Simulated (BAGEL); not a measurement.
# CH6B2O (SMILES BBOC): HF/3-21G (density fitting with qzvpp-jkfit)

What is the vertical ionisation energy of CH6B2O at HF/3-21G (density fitting with qzvpp-jkfit)? 

The results are computed with BAGEL 1.2.2.

2 further runs of the same task are left out: 2 set aside as unsound or not needed.

## (1) The molecule

CH6B2O has 10 atoms, charge 0, and is taken as a singlet. As SMILES, `BBOC`. Geometry: relaxed at GFN2-xTB. This is one conformer, not always the lowest.

Bond lengths: B1–B2 1.660 Å, B2–O3 1.336 Å, O3–C4 1.404 Å, B1–H5 1.174 Å, B1–H6 1.174 Å, B2–H7 1.187 Å, C4–H8 1.093 Å, C4–H9 1.095 Å, C4–H10 1.093 Å. Some angles: B1–B2–O3 129.9°, B2–O3–C4 124.1°, B1–B2–H7 119.0°, O3–B2–H7 111.1°, B2–B1–H5 122.4°, B2–B1–H6 122.4°, O3–C4–H8 108.8°, O3–C4–H9 111.8°, O3–C4–H10 108.8°, H5–B1–H6 115.0°.

## (2) A single-point energy at HF/3-21G (density fitting with qzvpp-jkfit)

Input file input.json:

```json
{ "bagel" : [

{
  "title" : "molecule",
  "basis" : "3-21g",
  "df_basis" : "qzvpp-jkfit",
  "angstrom" : true,
  "geometry" : [
    { "atom" : "B", "xyz" : [   -0.997520,    1.247270,   -0.592310 ] },
    { "atom" : "B", "xyz" : [   -0.069760,   -0.035430,   -1.093030 ] },
    { "atom" : "O", "xyz" : [    0.651460,   -0.903180,   -0.377500 ] },
    { "atom" : "C", "xyz" : [    0.754190,   -0.876310,    1.022200 ] },
    { "atom" : "H", "xyz" : [   -0.571180,    2.337470,   -0.508830 ] },
    { "atom" : "H", "xyz" : [   -2.145500,    1.145610,   -0.371070 ] },
    { "atom" : "H", "xyz" : [    0.006530,   -0.270910,   -2.253580 ] },
    { "atom" : "H", "xyz" : [    0.394020,   -1.828390,    1.420500 ] },
    { "atom" : "H", "xyz" : [    0.171990,   -0.057600,    1.457310 ] },
    { "atom" : "H", "xyz" : [    1.805790,   -0.758520,    1.296310 ] }
  ]
},
{
  "title" : "hf"
},
{
  "title" : "print",
  "file" : "orbitals.molden",
  "orbitals" : true
}

]}
```

On the command line:

```sh
$ BAGEL_NUM_THREADS=1 BAGEL input.json > input.out
```

Standard output:

```text
* using 1 threads per process

  ===============================================================
  ===============================================================

  *** Geometry ***

  { "atom" : "B", "xyz" : [     -1.885040,      2.356999,     -1.119304 ] },
  { "atom" : "B", "xyz" : [     -0.131827,     -0.066953,     -2.065527 ] },
  { "atom" : "O", "xyz" : [      1.231081,     -1.706763,     -0.713372 ] },
  { "atom" : "C", "xyz" : [      1.425213,     -1.655986,      1.931678 ] },
  { "atom" : "H", "xyz" : [     -1.079374,      4.417178,     -0.961549 ] },
  { "atom" : "H", "xyz" : [     -4.054407,      2.164889,     -0.701221 ] },
  { "atom" : "H", "xyz" : [      0.012340,     -0.511946,     -4.258649 ] },
  { "atom" : "H", "xyz" : [      0.744590,     -3.455156,      2.684356 ] },
  { "atom" : "H", "xyz" : [      0.325014,     -0.108848,      2.753917 ] },
  { "atom" : "H", "xyz" : [      3.412449,     -1.433395,      2.449671 ] },

  Number of auxiliary basis functions:      410

  Since a DF basis is specified, we compute 2- and 3-index integrals:
    o Being stored without compression. Storage requirement is 0.008 GB

  Number of basis functions:       48
  Number of electrons      :       30

    * METHOD: MOLECULE                             0.10

  *** RHF ***

  === Nuclear Repulsion ===
   100.8923637553

      * DIIS with orbital gradients will be used.

  === RHF iteration (3-21g) ===
      0       -164.57537365          0.02118997           0.01
      1       -164.63998485          0.01229898           0.02
      2       -164.66049501          0.00219422           0.02
      3       -164.66160940          0.00019169           0.02
      4       -164.66162480          0.00006157           0.01
      5       -164.66162634          0.00002744           0.02
      6       -164.66162674          0.00001087           0.01
      7       -164.66162682          0.00000250           0.01
      8       -164.66162682          0.00000079           0.01
      9       -164.66162682          0.00000029           0.02
     10       -164.66162682          0.00000013           0.02
     11       -164.66162682          0.00000003           0.02
     12       -164.66162682          0.00000001           0.02
     13       -164.66162682          0.00000001           0.02
    * SCF iteration converged.

    * Permanent dipole moment:
           (    0.018290,    -0.117809,    -0.810624) a.u.

    * METHOD: HF                                   0.28

    * METHOD: PRINT                                0.00

  ===============================================================
```

Wall time 0.54 s (1 thread of Arm Neoverse V2, shared host); peak memory 0.082 GiB.

## (3) The doublet cation

Input file input.json:

```json
{ "bagel": [

{
  "title": "molecule",
  "basis": "3-21g",
  "df_basis": "qzvpp-jkfit",
  "angstrom": true,
  "geometry": [
    { "atom": "B", "xyz": [      -0.997520,       1.247270,      -0.592310 ] },
    { "atom": "B", "xyz": [      -0.069760,      -0.035430,      -1.093030 ] },
    { "atom": "O", "xyz": [       0.651460,      -0.903180,      -0.377500 ] },
    { "atom": "C", "xyz": [       0.754190,      -0.876310,       1.022200 ] },
    { "atom": "H", "xyz": [      -0.571180,       2.337470,      -0.508830 ] },
    { "atom": "H", "xyz": [      -2.145500,       1.145610,      -0.371070 ] },
    { "atom": "H", "xyz": [       0.006530,      -0.270910,      -2.253580 ] },
    { "atom": "H", "xyz": [       0.394020,      -1.828390,       1.420500 ] },
    { "atom": "H", "xyz": [       0.171990,      -0.057600,       1.457310 ] },
    { "atom": "H", "xyz": [       1.805790,      -0.758520,       1.296310 ] }
  ]
},

{
  "title": "uhf",
  "charge": 1,
  "nopen": 1
},

{
  "title": "print",
  "file": "orbitals.molden",
  "orbitals": true
}

]}
```

On the command line:

```sh
$ BAGEL_NUM_THREADS=1 BAGEL input.json > input.out
```

Standard output:

```text
* using 1 threads per process

  ===============================================================
  ===============================================================

  *** Geometry ***

  { "atom" : "B", "xyz" : [     -1.885040,      2.356999,     -1.119304 ] },
  { "atom" : "B", "xyz" : [     -0.131827,     -0.066953,     -2.065527 ] },
  { "atom" : "O", "xyz" : [      1.231081,     -1.706763,     -0.713372 ] },
  { "atom" : "C", "xyz" : [      1.425213,     -1.655986,      1.931678 ] },
  { "atom" : "H", "xyz" : [     -1.079374,      4.417178,     -0.961549 ] },
  { "atom" : "H", "xyz" : [     -4.054407,      2.164889,     -0.701221 ] },
  { "atom" : "H", "xyz" : [      0.012340,     -0.511946,     -4.258649 ] },
  { "atom" : "H", "xyz" : [      0.744590,     -3.455156,      2.684356 ] },
  { "atom" : "H", "xyz" : [      0.325014,     -0.108848,      2.753917 ] },
  { "atom" : "H", "xyz" : [      3.412449,     -1.433395,      2.449671 ] },

  Number of auxiliary basis functions:      410

  Since a DF basis is specified, we compute 2- and 3-index integrals:
    o Being stored without compression. Storage requirement is 0.008 GB

  Number of basis functions:       48
  Number of electrons      :       30

    * METHOD: MOLECULE                             0.10

  *** Open-shell HF ***

  === Nuclear Repulsion ===
   100.8923637553

      * DIIS with orbital gradients will be used.

  === UHF iteration (3-21g) ===
      0       -164.17387975          0.04390898           0.03
      1       -164.25717830          0.03288274           0.03
      2       -164.27511469          0.02486803           0.03
      3       -164.29658505          0.00160912           0.03
      4       -164.29712290          0.00072430           0.03
      5       -164.29729147          0.00049192           0.03
      6       -164.29743661          0.00038793           0.03
      7       -164.29754050          0.00030717           0.03
      8       -164.29763502          0.00019625           0.03
      9       -164.29767099          0.00017534           0.03
     10       -164.29769557          0.00012671           0.03
     11       -164.29771548          0.00008461           0.03
     12       -164.29772679          0.00004912           0.03
     13       -164.29773019          0.00002630           0.03
     14       -164.29773149          0.00001271           0.03
     15       -164.29773178          0.00000412           0.03
     16       -164.29773177          0.00000253           0.03
     17       -164.29773178          0.00000096           0.03
     18       -164.29773179          0.00000062           0.03
     19       -164.29773179          0.00000026           0.03
     20       -164.29773179          0.00000013           0.03
     21       -164.29773179          0.00000004           0.03
     22       -164.29773179          0.00000002           0.03
     23       -164.29773179          0.00000001           0.03
     24       -164.29773179          0.00000001           0.03
    * SCF iteration converged.

    * S^2 (UHF) is 0.7711

    * Permanent dipole moment:
           (    0.649563,    -0.835196,     0.181747) a.u.

    * METHOD: UHF                                  0.82

    * METHOD: PRINT                                0.00

  ===============================================================
```

Run time: 1.1 s. Hardware: 1 thread of Arm Neoverse V2, shared host; peak memory 0.082 GiB.

## (4) Outcome

Level: HF/3-21G (density fitting with qzvpp-jkfit).

| quantity | value |
| --- | --- |
| singlet CH6B2O: total energy | -164.66163 Eh |
| singlet CH6B2O: dipole moment | 2.08 D |
| singlet CH6B2O: HOMO energy | -11.00 eV |
| singlet CH6B2O: LUMO energy | 2.12 eV |
| singlet CH6B2O: HOMO–LUMO gap | 13.12 eV |
| doublet cation: total energy | -164.29773 Eh |
| doublet cation: ⟨S²⟩ | 0.771 |
| vertical ionisation energy (to the doublet cation) | 9.902 eV |

The vertical ionisation energy comes to 9.90 eV (955 kJ/mol). −ε(HOMO) before ionisation, 11.00 eV, is 1.10 eV above this ionisation energy.
